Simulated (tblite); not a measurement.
# C5H8F4O: the cost of one run

The runs use tblite 0.8.0 and PySCF 2.14.0, with density-fitted response routines of our own; the level of theory stands in each step. All values are computed, except where a source is named. Atoms count from 0, in the outputs and in this text.

### Step 1. Starting geometry

18 atoms, charge 0, multiplicity 1; geometry from: force field or distance geometry start.

Bonds of the start (Å): C0–C1 1.54, C1–O2 1.38, O2–C3 1.40, C3–C4 1.53, C4–F5 1.38, C4–C6 1.52, C6–F7 1.38, C6–F8 1.37, C6–F9 1.39, C0–H10 1.09, C0–H11 1.11, C0–H12 1.11, C1–H13 1.10, C1–H14 1.14, C3–H15 1.11, C3–H16 1.09, C4–H17 1.08.

### Step 2. Geometry optimisation with GFN2-xTB

What the job is given:

```
{"job": {"kind": "relax", "xc": "GFN2-xTB", "basis": "xTB"}, "charge": 0, "multiplicity": 1}
C      2.528900    -0.069100    -0.140300
C      1.465400     1.047700    -0.135100
O      0.320600     0.620700     0.514800
C     -0.226000    -0.476400    -0.161800
C     -1.479400    -0.851900     0.633700
F     -2.041900    -1.937500     0.002000
C     -2.493700     0.275700     0.608400
F     -3.573100    -0.160100     1.346100
F     -1.922500     1.399100     1.152900
F     -2.852500     0.422000    -0.723700
H      2.505700    -0.617500     0.799800
H      2.274000    -0.713800    -1.010000
H      3.519200     0.409700    -0.284700
H      1.310200     1.336300    -1.181100
H      1.892800     1.928800     0.444200
H      0.492200    -1.323300    -0.155500
H     -0.538800    -0.152000    -1.155800
H     -1.189700    -1.132200     1.640100
```

The run is started by

```console
$ OMP_NUM_THREADS=1 python probes_run.py task.json out
```

The driver reads the jobs from task.json and runs them one after another.

**Question.** How long does this first job take on 1 thread of Intel Xeon at 2.50GHz, shared host, and how much memory does it need?

About 2.3 s, with a peak of 0.18 GiB.
